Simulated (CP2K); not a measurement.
# B3PH6 (SMILES BP(B)B): GFN2-xTB

What is the energy change on altering one bond length of B3PH6 at GFN2-xTB? 

The results are computed with CP2K 2026.2.

5 further runs of the same task are left out: 1 that didn't finish, 4 set aside as unsound or not needed.

**1. The molecule**

B3PH6 has 10 atoms, charge 0, and is taken as a singlet. As SMILES, `BP(B)B`. The coordinates come from a GFN2-xTB relaxation.

Bond lengths: B1–P2 1.822 Å, P2–B3 1.822 Å, P2–B4 1.821 Å, B1–H5 1.170 Å, B1–H6 1.169 Å, B3–H7 1.170 Å, B3–H8 1.169 Å, B4–H9 1.170 Å, B4–H10 1.170 Å. Some angles: B1–P2–B3 120.0°, B1–P2–B4 120.0°, B3–P2–B4 120.0°, P2–B1–H5 120.0°, P2–B1–H6 120.2°, P2–B3–H7 120.2°, P2–B3–H8 120.0°, P2–B4–H9 120.1°, P2–B4–H10 120.1°, H5–B1–H6 119.8°.

**2. Energy and gradient at GFN2-xTB**

Input file job.inp:

```
&GLOBAL
 PROJECT_NAME job
 RUN_TYPE ENERGY_FORCE
 PRINT_LEVEL MEDIUM
&END GLOBAL

&FORCE_EVAL
 METHOD QS
 &DFT
  &QS
   METHOD XTB
   EPS_DEFAULT 1.0E-10
   &XTB
    GFN_TYPE TBLITE
    &TBLITE
     METHOD GFN2
    &END TBLITE
    CHECK_ATOMIC_CHARGES F
   &END XTB
  &END QS
  &POISSON
   PERIODIC NONE
   POISSON_SOLVER ANALYTIC
  &END POISSON
  &SCF
   SCF_GUESS ATOMIC
   EPS_SCF 1.0E-06
   MAX_SCF 150
   ADDED_MOS 4
   &DIAGONALIZATION
    ALGORITHM STANDARD
   &END DIAGONALIZATION
   &MIXING
    METHOD DIRECT_P_MIXING
    ALPHA 0.4
   &END MIXING
   &SMEAR ON
    METHOD FERMI_DIRAC
    ELECTRONIC_TEMPERATURE [K] 300
   &END SMEAR
  &END SCF
  &PRINT
   &MOMENTS
    PERIODIC F
    REFERENCE COM
    MAX_MOMENT 1
   &END MOMENTS
   &MO ON
    ENERGIES T
    OCCUPATION_NUMBERS T
    NDIGITS 6
    &EACH
     QS_SCF 0
    &END EACH
    ADD_LAST NUMERIC
   &END MO
   &HIRSHFELD OFF
   &END HIRSHFELD
  &END PRINT
 &END DFT
 &SUBSYS
  &CELL
   ABC 16.9 15 16
   PERIODIC NONE
  &END CELL
  &COORD
   B     -1.723200    -0.026900    -0.590170
   P      0.000460    -0.001380    -0.000500
   B      1.269060     0.914680    -0.933440
   B      0.453890    -0.887210     1.524840
   H     -2.014710     0.540090    -1.570820
   H     -2.539700    -0.615390     0.005320
   H      2.376550     0.934060    -0.556470
   H      0.978570     1.482320    -1.913510
   H     -0.360010    -1.472900     2.126880
   H      1.559090    -0.867360     1.907880
  &END COORD
  &TOPOLOGY
   &CENTER_COORDINATES
   &END CENTER_COORDINATES
  &END TOPOLOGY
 &END SUBSYS
 &PRINT
  &FORCES ON
  &END FORCES
 &END PRINT
&END FORCE_EVAL
```

Started as:

```bash
$ OMP_NUM_THREADS=1 cp2k.psmp -i job.inp > job.out 2>&1
```

The log of the run:

```text
CP2K| version string:                                       CP2K version 2026.2
[...]
 GLOBAL| Method name                                                        CP2K
[...]
 GLOBAL| Run type                                                   ENERGY_FORCE
[...]
                             - Atoms:                                         10
[...]
                             - Spherical basis functions:                     27
[...]
 Number of electrons:                                                         20
[...]
  *** SCF run converged in    13 steps ***
[...]
  Fermi energy:                                                -0.30362821478929
[...]
 TB_DIPOLE| Moment [Debye]         -0.00154220       0.00151629       0.00003288
 TB_DIPOLE| Derivative [a.u.]       0.00000000       0.00000000       0.00000000
[...]
 ENERGY| Total FORCE_EVAL ( QS ) energy [hartree]             -9.259371636204520
 FORCES| Atomic forces [hartree/bohr]
 FORCES|   Atom     x               y               z               |f|
 FORCES|      1  4.24081147E-04 -1.69503523E-04 -2.36980423E-04   5.14525009E-04
 FORCES|      2 -9.70581209E-05  9.49959023E-05 -3.55472498E-05   1.40385566E-04
 FORCES|      3 -8.40620566E-06 -3.14660919E-04  1.91229453E-04   3.68308107E-04
 FORCES|      4  5.44098616E-05  2.66136580E-04  8.98194167E-05   2.86105994E-04
 FORCES|      5 -4.02867910E-05  1.38253908E-04  1.69191725E-05   1.44994576E-04
 FORCES|      6 -2.40653595E-05  8.45815114E-06  1.93661065E-04   1.95333791E-04
 FORCES|      7 -1.84726023E-04 -2.20912492E-05  3.70043642E-05   1.89686715E-04
 FORCES|      8 -5.73403037E-05  1.86607952E-04 -1.70677520E-04   2.59309186E-04
 FORCES|      9 -4.30963687E-05 -1.05189116E-04 -1.36166471E-05   1.14487817E-04
 FORCES|     10 -2.35118365E-05 -8.30076862E-05 -7.18116323E-05   1.12249690E-04
 FORCES| Sum     1.05018533E-16 -3.72830022E-17  1.36067373E-16
 FORCES| Total atomic force                                       1.75878493E-16
[...]
```

Run time: 1.2 s. Hardware: 1 thread of Intel Xeon Platinum 8375C at 2.90GHz (Ice Lake), shared host; peak memory 0.19 GiB.

**3. The distorted shape**

job.inp: that of step 2 with these lines changed.

```diff
@@ -1,9 +1,3 @@
-&GLOBAL
- PROJECT_NAME job
- RUN_TYPE ENERGY_FORCE
- PRINT_LEVEL MEDIUM
-&END GLOBAL
-
 &FORCE_EVAL
- METHOD QS
+ METHOD QUICKSTEP
  &DFT
@@ -20,2 +14,3 @@
   &END QS
+  # isolated system
   &POISSON
@@ -41,2 +36,3 @@
   &END SCF
+  # extra output
   &PRINT
@@ -61,4 +57,5 @@
  &SUBSYS
+  # box in angstrom
   &CELL
-   ABC 16.9 15 16
+   ABC 17.1 15 16
    PERIODIC NONE
@@ -66,3 +63,3 @@
   &COORD
-   B     -1.723200    -0.026900    -0.590170
+   B     -1.895562    -0.029452    -0.649136
    P      0.000460    -0.001380    -0.000500
@@ -70,4 +67,4 @@
    B      0.453890    -0.887210     1.524840
-   H     -2.014710     0.540090    -1.570820
-   H     -2.539700    -0.615390     0.005320
+   H     -2.187072     0.537538    -1.629786
+   H     -2.712062    -0.617942    -0.053646
    H      2.376550     0.934060    -0.556470
@@ -87 +84,7 @@
 &END FORCE_EVAL
+
+&GLOBAL
+ PROJECT_NAME job
+ RUN_TYPE ENERGY_FORCE
+ PRINT_LEVEL MEDIUM
+&END GLOBAL
```

Started as:

```bash
$ OMP_NUM_THREADS=1 cp2k.psmp -i job.inp > job.out 2>&1
```

The log of the run:

```text
CP2K| version string:                                       CP2K version 2026.2
[...]
 GLOBAL| Method name                                                        CP2K
[...]
 GLOBAL| Run type                                                   ENERGY_FORCE
[...]
                             - Atoms:                                         10
[...]
                             - Spherical basis functions:                     27
[...]
 Number of electrons:                                                         20
[...]
  *** SCF run converged in    17 steps ***
[...]
  Fermi energy:                                                -0.30866368022837
[...]
 TB_DIPOLE| Moment [Debye]         -0.37625035      -0.00428403      -0.12846149
 TB_DIPOLE| Derivative [a.u.]       0.00000000       0.00000000       0.00000000
[...]
 ENERGY| Total FORCE_EVAL ( QS ) energy [hartree]             -9.249973999249677
 FORCES| Atomic forces [hartree/bohr]
 FORCES|   Atom     x               y               z               |f|
 FORCES|      1  3.61884898E-02  3.70342091E-04  1.20175840E-02   3.81335322E-02
 FORCES|      2 -3.85314211E-02 -4.77497402E-04 -1.32075881E-02   4.07349825E-02
 FORCES|      3 -2.35545734E-03 -8.79484457E-04  2.02731009E-04   2.52245358E-03
 FORCES|      4 -1.81305699E-03  7.70287137E-04 -1.36704657E-03   2.39777694E-03
 FORCES|      5  3.30923973E-03 -2.37894992E-04  1.81271377E-03   3.78068682E-03
 FORCES|      6  3.68910722E-03  4.84190649E-04  8.27171762E-04   3.81158311E-03
 FORCES|      7 -4.08133160E-04 -4.20165249E-04  5.57043053E-04   8.08336858E-04
 FORCES|      8 -6.80136700E-05  2.59137093E-04 -2.84233810E-04   3.90597941E-04
 FORCES|      9 -1.19347447E-04 -1.78383689E-04  7.11202492E-05   2.26103170E-04
 FORCES|     10  1.08592909E-04  3.09468819E-04 -6.29495402E-04   7.09808306E-04
 FORCES| Sum     1.54227759E-17  5.10659223E-17  1.51788304E-17
 FORCES| Total atomic force                                       5.54615843E-17
[...]
```

Wall time 1.2 s (1 thread of Intel Xeon Platinum 8375C at 2.90GHz (Ice Lake), shared host); peak memory 0.19 GiB.

**4. Summary of results**

At GFN2-xTB:

| quantity | value |
| --- | --- |
| first shape: total energy | -9.25937 Eh |
| first shape: dipole moment (from atomic charges alone) | 0.00 D |
| first shape: HOMO energy | -10.08 eV |
| first shape: LUMO energy | -7.35 eV |
| first shape: HOMO–LUMO gap | 2.73 eV |
| first shape: largest force on an atom | 0.026 eV/Å |
| distorted shape: total energy | -9.24997 Eh |
| distorted shape: dipole moment (from atomic charges alone) | 0.40 D |
| distorted shape: HOMO energy | -9.91 eV |
| distorted shape: LUMO energy | -7.50 eV |
| distorted shape: HOMO–LUMO gap | 2.41 eV |
| distorted shape: largest force on an atom | 2.095 eV/Å |
| energy change with the B1–P2 bond stretched from 1.822 to 2.004 Å | 0.256 eV |

In words: With the B1–P2 bond stretched from 1.822 to 2.004 Å the energy rises by 0.26 eV (24.7 kJ/mol). The dipole (distorted shape) comes from point charges on the atoms alone, without atomic dipoles, so it is partial.
